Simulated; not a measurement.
# InSb3N: lattice vibrations and screening, part 3 of 4

The task, for InSb3N: relax the cell, tighten the relaxation for response calculations, compute the phonons at Γ and, if it has a gap, its response to an electric field and read the electric field gradients at the nuclei.

DFT PBE, scalar-relativistic, plane waves, PAW. The steps go on from the part before. The cell was made up by rule, so the compound may not exist in this form.

## (5) A stricter relaxation, with the smearing for a metal

The response runs start from a cell at rest, found with their own mesh and filling of the bands.

The input, input.yaml:

```yaml
crystal:
  lattice:
    - [4.8505716363, 0.0, 0.0]
    - [0.0, 4.8505716363, 0.0]
    - [0.0, 0.0, 4.8505716363]
  atoms:
    - { symbol: In, position: [0.0, 0.0, 0.0] }
    - { symbol: Sb, position: [0.5, 0.5, 0.0] }
    - { symbol: Sb, position: [0.0, 0.5, 0.5] }
    - { symbol: Sb, position: [0.5, 0.0, 0.5] }
    - { symbol: "N", position: [0.5, 0.5, 0.5] }
basis:
  ecutwfc: 420
kpoints:
  mp_grid: { grid: [8, 8, 8] }
hamiltonian:
  xc: pbe
scf:
  occupations: { method: fermi_dirac, width: 0.15 }
output:
  forces: true
  stress: true
  eigenvalues: true
relax:
  adjacent_minimum: "off"
  f_tol: 0.001
  max_steps: 60
  cell: { stress_tol: 0.01 }
```

Standard output:

```text
Warning: RAYON_NUM_THREADS=1 ignored (pool sized by the plan → 1); use --threads N
band count auto-derived: 39 (N_el = 63.0; filled up to band 32; 38 by the electrons, moments and atoms)
Engine: dft, x86_64-unknown-linux-gnu
Pseudopotentials: kind: paw
Pseudopotential: In, paw, valence charge 13, recommended cutoff 420 eV (normal), In.paw
Pseudopotential: Sb, paw, valence charge 15, recommended cutoff 420 eV (normal), Sb.paw
Pseudopotential: N, paw, valence charge 5, recommended cutoff 420 eV (normal), N.paw
Functional definition: PBE
  parameter kappa = 0.804
  parameter beta = 0.06672455060314922
  exchange = pbe_x(kappa = kappa, mu = beta*pi^2/3)
  correlation = pbe_c(beta = beta)
Crystal: 5 atoms, lattice volume = 114.124 Å³
Basis set: ecut = 420 eV, 2205 PW (Γ), exchange–correlation on 72×72×72 points (8 copies of the dense FFT grid, shifted against one another)
Bands: 39, of which v1, the nominal top of the filled ones, is band 32 counted from 1 (31 counted from 0)
Symmetry: 48 space group operations
Space group: Pm-3m (ITA 221), of the structure as read, at distance tolerance 4.9e-5 Å
k-points: 35 of 512
Non-local potential: In, projectors of the file, l = 0: 2, l = 1: 2, l = 2: 2, l = 3: 2
Non-local potential: Sb, projectors of the file, l = 0: 2, l = 1: 2, l = 2: 2, l = 3: 2
Non-local potential: N, projectors of the file, l = 0: 2, l = 1: 2, l = 2: 1
PAW form: soft (Blöchl's): semilocal exchange-correlation on the pseudo side does not see the compensation charge
PAW one-centre angular grid: In, 590 points (default); XC on 64 Gauss nodes
PAW one-centre angular grid: Sb, 590 points (default); XC on 64 Gauss nodes
PAW one-centre angular grid: N, 110 points (default); XC on 64 Gauss nodes
Initial density: superposition of atomic densities (neutral atoms: chi_scale 0, normalization atom), corrected by the library's trained network
Initial wavefunctions: pseudopotential atomic-orbital guess
Functional: x = pbe(κ = 0.804, μ = 0.2195149727645171), c = pbe(β = 0.06672455060314922)
SCF iter   1: F=—  HF=-25432.699461 eV  |F-HF|=—  |Δ(HF+E_count)|=         —  Δρ=1.68e-3  dr2=2.24e-3  ethr=1.77e-3  ⟨swp⟩=7.0  Hψ=5783  notcnv=0
preconditioner: auto → Kerker (q_TF=auto, 2.471 Å⁻¹)  [metal: Δε(μ)=0.039 eV  Ē_g=11.178 eV  σ=0.150 eV  W_gap=0.06  n_scr=26 (ndim 8)  ℏωp=20.0 eV  f_vac=0.000  D(μ)=3.33/eV (n_scr^D=26)]
SCF iter   2: F=—  HF=-25432.697693 eV  |F-HF|=—  |Δ(HF+E_count)|=   1.77e-3  Δρ=1.11e-3  dr2=1.12e-3  ethr=3.55e-6  ⟨swp⟩=2.0  Hψ=2746  notcnv=0
SCF iter   3: F=—  HF=-25432.697704 eV  |F-HF|=—  |Δ(HF+E_count)|=   1.14e-5  Δρ=3.97e-4  dr2=1.88e-4  ethr=1.78e-6  ⟨swp⟩=2.0  Hψ=2421  notcnv=0
SCF iter   4: F=—  HF=-25432.697713 eV  |F-HF|=—  |Δ(HF+E_count)|=   8.90e-6  Δρ=1.58e-4  dr2=3.06e-5  ethr=2.98e-7  ⟨swp⟩=2.1  Hψ=1844  notcnv=0
SCF iter   5: F=—  HF=-25432.697746 eV  |F-HF|=—  |Δ(HF+E_count)|=   3.32e-5  Δρ=3.34e-5  dr2=2.20e-6  ethr=4.86e-8  ⟨swp⟩=2.7  Hψ=2567  notcnv=0
SCF iter   6: F=—  HF=-25432.697746 eV  |F-HF|=—  |Δ(HF+E_count)|=   2.61e-7  Δρ=1.01e-5  dr2=2.66e-7  ethr=3.50e-9  ⟨swp⟩=3.0  Hψ=2601  notcnv=0
SCF iter   7: F=-25432.697746 eV  HF=-25432.697746 eV  |F-HF|=1.04e-8  |Δ(HF+E_count)|=   4.72e-8  Δρ=3.90e-6  dr2=1.72e-8  ethr=1.59e-10  ⟨swp⟩=5.3  Hψ=4688  notcnv=0
SCF 1 converged in 7 iterations: F = -25432.697746 eV  dr2 = 1.72e-8
relax step   1: F+E_penalty+E_count = -25432.69774576 eV  Δ(F+E_penalty+E_count) = +0.000e0 eV  max|allowed force component| = 5.046e-29 eV/Å  Δτ_max = 0.0000 Å  P = +0.164 GPa  Ω = 114.124 Å³  (7 SCF iters, dr2 threshold 1.00e-7 eV, accepted)
Crystal: 5 atoms, lattice volume = 114.583 Å³
Initial density: handed on by an earlier stage of this run
Initial wavefunctions: those handed on with the density
iter 1 solved again at ethr=1.72e-7 eV; its pass at ethr=3.10e-3 eV (dr2=1.09e-4 eV) is discarded
SCF iter   1: F=—  HF=-25432.697474 eV  |F-HF|=—  |Δ(HF+E_count)|=         —  Δρ=2.71e-4  dr2=9.62e-5  ethr=1.72e-7  ⟨swp⟩=2.7  Hψ=6268  notcnv=0
preconditioner: auto → Kerker (q_TF=auto, 2.469 Å⁻¹)  [metal: Δε(μ)=0.037 eV  Ē_g=11.162 eV  σ=0.150 eV  W_gap=0.06  n_scr=26 (ndim 8)  ℏωp=19.9 eV  f_vac=0.000  D(μ)=3.34/eV (n_scr^D=26)]
SCF iter   2: F=—  HF=-25432.697506 eV  |F-HF|=—  |Δ(HF+E_count)|=   3.14e-5  Δρ=1.36e-4  dr2=2.61e-5  ethr=1.53e-7  ⟨swp⟩=1.7  Hψ=1426  notcnv=0
SCF iter   3: F=—  HF=-25432.697496 eV  |F-HF|=—  |Δ(HF+E_count)|=   1.02e-5  Δρ=2.20e-5  dr2=9.55e-7  ethr=4.14e-8  ⟨swp⟩=2.0  Hψ=1935  notcnv=0
SCF iter   4: F=—  HF=-25432.697496 eV  |F-HF|=—  |Δ(HF+E_count)|=   1.15e-7  Δρ=5.48e-6  dr2=6.86e-8  ethr=1.52e-9  ⟨swp⟩=2.0  Hψ=1526  notcnv=0
iter 5 did not close the SCF: its close was put off for the readings that it lacked (scf_convergence_deferred on its scf_iter line)
SCF iter   5: F=-25432.697496 eV  HF=-25432.697496 eV  |F-HF|=9.56e-9  |Δ(HF+E_count)|=   1.85e-8  Δρ=2.13e-6  dr2=1.15e-8  ethr=1.09e-10  ⟨swp⟩=2.0  Hψ=1970  notcnv=0
SCF iter   6: F=-25432.697496 eV  HF=-25432.697496 eV  |F-HF|=3.46e-10  |Δ(HF+E_count)|=   1.83e-9  Δρ=5.07e-7  dr2=4.81e-10  ethr=1.82e-11  ⟨swp⟩=2.7  Hψ=3763  notcnv=0
SCF 2 converged in 6 iterations: F = -25432.697496 eV  dr2 = 4.81e-10
relax step   2: F+E_penalty+E_count = -25432.69749562 eV  Δ(F+E_penalty+E_count) = +2.501e-4 eV  max|allowed force component| = 3.697e-29 eV/Å  Δτ_max = 0.0000 Å  P = -0.107 GPa  Ω = 114.583 Å³  energy of the carried Pulay correction = -3.293e-4 eV  (6 SCF iters, dr2 threshold 6.69e-8 eV, accepted)
Crystal: 5 atoms, lattice volume = 114.401 Å³
iter 1 solved again at ethr=2.72e-8 eV; its pass at ethr=3.10e-3 eV (dr2=1.71e-5 eV) is discarded
SCF iter   1: F=—  HF=-25432.697648 eV  |F-HF|=—  |Δ(HF+E_count)|=         —  Δρ=1.07e-4  dr2=1.51e-5  ethr=2.72e-8  ⟨swp⟩=2.7  Hψ=6266  notcnv=0
preconditioner: auto → Kerker (q_TF=auto, 2.470 Å⁻¹)  [metal: Δε(μ)=0.039 eV  Ē_g=11.171 eV  σ=0.150 eV  W_gap=0.06  n_scr=26 (ndim 8)  ℏωp=19.9 eV  f_vac=0.000  D(μ)=3.34/eV (n_scr^D=26)]
SCF iter   2: F=—  HF=-25432.697688 eV  |F-HF|=—  |Δ(HF+E_count)|=   4.00e-5  Δρ=5.37e-5  dr2=4.05e-6  ethr=2.40e-8  ⟨swp⟩=1.7  Hψ=1428  notcnv=0
SCF iter   3: F=—  HF=-25432.697688 eV  |F-HF|=—  |Δ(HF+E_count)|=   6.64e-7  Δρ=8.58e-6  dr2=1.40e-7  ethr=6.42e-9  ⟨swp⟩=2.0  Hψ=1935  notcnv=0
iter 4 did not close the SCF: its close was put off for the readings that it lacked (scf_convergence_deferred on its scf_iter line)
SCF iter   4: F=-25432.697688 eV  HF=-25432.697688 eV  |F-HF|=6.89e-9  |Δ(HF+E_count)|=   1.56e-8  Δρ=1.95e-6  dr2=9.62e-9  ethr=2.23e-10  ⟨swp⟩=2.0  Hψ=1539  notcnv=0
iter 5 did not close the SCF: its close was put off for the readings that it lacked (scf_convergence_deferred on its scf_iter line)
SCF iter   5: F=-25432.697688 eV  HF=-25432.697688 eV  |F-HF|=1.43e-9  |Δ(HF+E_count)|=   2.59e-9  Δρ=7.57e-7  dr2=1.70e-9  ethr=1.53e-11  ⟨swp⟩=2.0  Hψ=1963  notcnv=0
SCF iter   6: F=-25432.697688 eV  HF=-25432.697688 eV  |F-HF|=8.73e-11  |Δ(HF+E_count)|=  3.93e-10  Δρ=2.40e-7  dr2=1.17e-10  ethr=2.70e-12  ⟨swp⟩=1.1  Hψ=4236  notcnv=0
SCF 3 converged in 6 iterations: F = -25432.697688 eV  dr2 = 1.17e-10
relax step   3: F+E_penalty+E_count = -25432.69768757 eV  Δ(F+E_penalty+E_count) = -1.920e-4 eV  max|allowed force component| = 5.496e-30 eV/Å  Δτ_max = 0.0000 Å  P = -0.000 GPa  Ω = 114.401 Å³  energy of the carried Pulay correction = -1.987e-4 eV  (6 SCF iters, dr2 threshold 2.88e-8 eV, accepted)
Initial wavefunctions: pseudopotential atomic-orbital guess (no wavefunctions were taken with the density)
iter 1 solved again at ethr=2.72e-7 eV; its pass at ethr=3.10e-3 eV (dr2=1.72e-4 eV) is discarded
SCF iter   1: F=—  HF=-25432.697857 eV  |F-HF|=—  |Δ(HF+E_count)|=         —  Δρ=6.54e-6  dr2=8.19e-9  ethr=2.72e-7  ⟨swp⟩=3.0  Hψ=8807  notcnv=0
eigensolver tolerance schedule: the retry pair's looser diagonalisation over-reported the residual by 20949.92 of it (diagonalisation noise at an unbounded share of the residual, at the tolerance the schedule requests for it); recorded, not acted on — ethr = c·dr2/N_el stays at c = 1.0e-1
preconditioner: auto → Kerker (q_TF=auto, 2.470 Å⁻¹)  [metal: Δε(μ)=0.038 eV  Ē_g=11.171 eV  σ=0.150 eV  W_gap=0.06  n_scr=26 (ndim 8)  ℏωp=19.9 eV  f_vac=0.000  D(μ)=3.34/eV (n_scr^D=26)]
SCF iter   2: F=—  HF=-25432.697901 eV  |F-HF|=—  |Δ(HF+E_count)|=   4.45e-5  Δρ=3.21e-6  dr2=2.15e-9  ethr=1.30e-11  ⟨swp⟩=3.5  Hψ=3670  notcnv=0
SCF iter   3: F=—  HF=-25432.697901 eV  |F-HF|=—  |Δ(HF+E_count)|=   4.41e-9  Δρ=8.27e-7  dr2=1.96e-10  ethr=3.41e-12  ⟨swp⟩=2.0  Hψ=1949  notcnv=0
SCF iter   4: F=—  HF=-25432.697901 eV  |F-HF|=—  |Δ(HF+E_count)|=  3.38e-10  Δρ=2.38e-7  dr2=3.53e-11  ethr=1.00e-12  ⟨swp⟩=1.1  Hψ=1398  notcnv=0
SCF iter   5: F=—  HF=-25432.697901 eV  |F-HF|=—  |Δ(HF+E_count)|=  1.46e-11  Δρ=3.51e-8  dr2=2.61e-12  ethr=1.00e-12  ⟨swp⟩=1.0  Hψ=1365  notcnv=0
iter 6 did not close the SCF: its close was put off for the readings that it lacked (scf_convergence_deferred on its scf_iter line)
SCF iter   6: F=-25432.697901 eV  HF=-25432.697901 eV  |F-HF|=0.00e0  |Δ(HF+E_count)|=    0.00e0  Δρ=1.84e-8  dr2=5.63e-13  ethr=1.00e-12  ⟨swp⟩=1.0  Hψ=1365  notcnv=0
iter 7 did not close the SCF: its close was put off for the readings that it lacked (scf_convergence_deferred on its scf_iter line)
SCF iter   7: F=-25432.697901 eV  HF=-25432.697901 eV  |F-HF|=0.00e0  |Δ(HF+E_count)|=    0.00e0  Δρ=4.02e-9  dr2=2.31e-14  ethr=1.00e-12  ⟨swp⟩=1.0  Hψ=1365  notcnv=0
iter 8 did not close the SCF: its close was put off for the readings that it lacked (scf_convergence_deferred on its scf_iter line)
SCF iter   8: F=-25432.697901 eV  HF=-25432.697901 eV  |F-HF|=7.28e-12  |Δ(HF+E_count)|=  7.28e-12  Δρ=1.14e-9  dr2=1.00e-15  ethr=1.00e-12  ⟨swp⟩=1.0  Hψ=1365  notcnv=0
iter 9 did not close the SCF: its close was put off for the readings that it lacked (scf_convergence_deferred on its scf_iter line)
SCF iter   9: F=-25432.697901 eV  HF=-25432.697901 eV  |F-HF|=0.00e0  |Δ(HF+E_count)|=  1.46e-11  Δρ=2.58e-10  dr2=8.72e-17  ethr=1.00e-12  ⟨swp⟩=1.0  Hψ=1365  notcnv=0
SCF iter  10: F=-25432.697901 eV  HF=-25432.697901 eV  |F-HF|=1.09e-11  |Δ(HF+E_count)|=  3.64e-12  Δρ=6.37e-11  dr2=9.98e-18  ethr=1.00e-12  ⟨swp⟩=2.1  Hψ=3138  notcnv=0
SCF 4 converged in 10 iterations: F = -25432.697901 eV  dr2 = 9.98e-18
relax step   4: F+E_penalty+E_count = -25432.69790135 eV  Δ(F+E_penalty+E_count) = -2.138e-4 eV  max|allowed force component| = 1.010e-29 eV/Å  Δτ_max = 0.0000 Å  P = +0.001 GPa  Ω = 114.401 Å³  stress off target by 8.09e-4 GPa  SCF on the basis re-selected at this cell (its energy is not comparable with the rows above)  (10 SCF iters)
basis re-selected at this cell: Δ(F+E_penalty+E_count) = -2.138e-4 eV, ΔP = +0.001 GPa vs the last step (what re-selecting the basis moved, of the pressure what is left beyond the Pulay correction that the steps carried, after the strain that the cell walked since its last selection, with what the two solves' SCF thresholds leave and, on support functions, any second-order correction that the steps lacked; it is no measure of the basis error at this ecutwfc). This SCF's stress stands 8.09e-4 GPa from its target on what of the cell is left free (relax.cell.stress_tol is 1.00e-2 GPa) and its largest allowed force component is 1.01e-29 eV/Å (relax.f_tol is 1.00e-3 eV/Å): within both
SCF converged after 10 iterations
Free energy (F): -25432.697901 eV
Harris-Foulkes:  -25432.697901 eV  (|F-HF|=1.09e-11)
Internal energy: -25432.460552 eV  (E = F + TS)
E sigma→0 (E₀):  -25432.579227 eV
Entropy (-TS):   -0.237349 eV (-47.470 meV/atom)
Fermi energy:    10.983079 eV
--- Per-component energies (eV) ---
  E_band       = -456.084279
  E_kinetic    = 987.052129
  E_local      = -5662.108543  (includes V_loc(G=0)·N_el)
  E_nonlocal   = 1497.243342
  E_hartree    = 2490.403572
  E_xc         = -690.418012
  E_vxc        = -463.703275  (∫ρ·V_xc dr)
  E_paw        = -18002.008548  (= ΣΔE_a)
  E_vpaw       = -1795.375184  (= ΣTr[D̂ρ^β])
  E_aug_tail   = 0.000109  (compensation charges beyond the density's cutoff)
  E_ewald      = -6052.624601
  E_smearing   = -0.237349  (= −TS)
  E_closure    = 0.000000  (closes the sum)
  Σ components = -25432.697901   (vs F -25432.697901, Δ=0.00e0)
--- Forces (eV/Å), atoms counted from 1 ---
  atom   1  In     0.00000000     0.00000000     0.00000000
  atom   2  Sb    -0.00000000     0.00000000    -0.00000000
  atom   3  Sb     0.00000000     0.00000000    -0.00000000
  atom   4  Sb    -0.00000000     0.00000000     0.00000000
  atom   5  N      0.00000000     0.00000000    -0.00000000
  max |Σ_I F_I| component: 1.26e-29 eV/Å
--- Stress (GPa, compression-positive) ---
        0.000809      -0.000000       0.000000
       -0.000000       0.000809      -0.000000
        0.000000      -0.000000       0.000809
  P = ⅓ Tr σ = 0.0008 GPa (0.008 kbar)
--- Band table (eV; the first three rows and the last of 35) ---
  k-point 0: bands = ["-18.3558", "-18.3315", "-18.3315", "-18.3315", "-18.2777", "-18.2777", "-18.2427", "-18.2427", "-18.2427", "-18.2305", "-18.2305", "-18.2146", "-18.2146", "-18.2146", "-18.1835", "-4.2983", "-3.3583", "-3.3583", "-3.3468", "-3.3468", "-3.3468", "1.6161", "3.3883", "3.3883", "4.9446", "4.9446", "4.9446", "8.4723", "9.8224", "9.8224", "9.8224", "11.4173", "11.4173", "11.4173", "15.7392", "15.7392", "16.0134", "16.0134", "16.0134"]
  k-point 1: bands = ["-18.3530", "-18.3314", "-18.3282", "-18.3282", "-18.2799", "-18.2776", "-18.2462", "-18.2462", "-18.2427", "-18.2304", "-18.2289", "-18.2147", "-18.2146", "-18.2146", "-18.1850", "-4.2636", "-3.3576", "-3.3564", "-3.3484", "-3.3484", "-3.3468", "1.5225", "2.8733", "3.4063", "5.0045", "5.0045", "5.8097", "7.9404", "9.7610", "9.7610", "10.4356", "11.1250", "11.2607", "11.2607", "15.5391", "15.8603", "15.8603", "16.0858", "16.2925"]
  k-point 2: bands = ["-18.3453", "-18.3310", "-18.3188", "-18.3188", "-18.2861", "-18.2776", "-18.2560", "-18.2560", "-18.2427", "-18.2301", "-18.2244", "-18.2151", "-18.2147", "-18.2147", "-18.1892", "-4.1744", "-3.3559", "-3.3522", "-3.3522", "-3.3517", "-3.3467", "1.1491", "2.4665", "3.4512", "5.1624", "5.1624", "7.1552", "7.3853", "9.5090", "9.5090", "10.5690", "11.0752", "11.0752", "11.4276", "14.7804", "15.5509", "15.5509", "16.0100", "16.2960"]
  k-point 34: bands = ["-18.3193", "-18.3193", "-18.3193", "-18.2891", "-18.2891", "-18.2891", "-18.2777", "-18.2777", "-18.2777", "-18.2346", "-18.2067", "-18.2067", "-18.2018", "-18.2018", "-18.2018", "-3.6091", "-3.3777", "-3.3777", "-3.3777", "-3.3298", "-3.3298", "1.3807", "1.3807", "1.3807", "6.2025", "6.2025", "6.2025", "6.4314", "10.2481", "10.2481", "10.2481", "10.6314", "13.8317", "13.8317", "14.4134", "14.4134", "14.4134", "17.1891", "17.1891"]
--- Relaxed structure (3 steps of the walk, 3 accepted, 1 SCFs on fresh bases) ---
  F+E_penalty+E_count = -25432.69790135 eV   max|allowed force component| = 1.010e-29 eV/Å   (the final SCF, on the basis selected at the relaxed cell)
  cell:  # Å, volume = 114.4010 Å³
    - [4.854486245376399, -2.246918268451775e-34, 0.0]
    - [-2.246918268451775e-34, 4.854486245376399, 0.0]
    - [3.209883240645393e-35, 0.0, 4.854486245376399]
  atoms:
    - { symbol: In, position: [-1.7112534493480504e-36, 6.061766372267026e-37, 6.203939996624473e-37] }
    - { symbol: Sb, position: [0.5, 0.5, -3.1019699982279762e-37] }
    - { symbol: Sb, position: [-1.7112534491494366e-36, 0.5, 0.5] }
    - { symbol: Sb, position: [0.5, -1.29248764074028e-39, 0.5] }
    - { symbol: N, position: [0.5, 0.5, 0.5] }
```

It took 20 s on 1 thread of an x86-64 CPU, shared host; peak memory 0.62 GiB.

Step by step:

```
step  energy from step 1 (eV/cell)  largest force component (eV/Å)  pressure (GPa)  volume (Å³)
   1                        0.0000                          0.0000            0.16       114.12
   2                        0.0003                          0.0000           -0.11       114.58
   3                        0.0001                          0.0000            0.00       114.40
   4                       -0.0002                          0.0000            0.00       114.40
```

Step 1 is the start. Step 4 repeats the geometry before it on a plane-wave basis chosen anew for that cell, so its energy need not be comparable with the rows above.

|  | before | after | change |
| --- | --- | --- | --- |
| a (Å) | 4.851 | 4.854 | +0.1 % |
| b (Å) | 4.851 | 4.854 | +0.1 % |
| c (Å) | 4.851 | 4.854 | +0.1 % |
| volume (Å³/atom) | 22.82 | 22.88 | +0.2 % |
| shortest distance (Å) | 2.425 | 2.427 | +0.1 % |
| space group (0.01 Å) | Pm-3m | Pm-3m | same |

Forces and stress were held to the start's 48 operations: a distortion of lower symmetry was not tested.

[end of part 3 of 4]
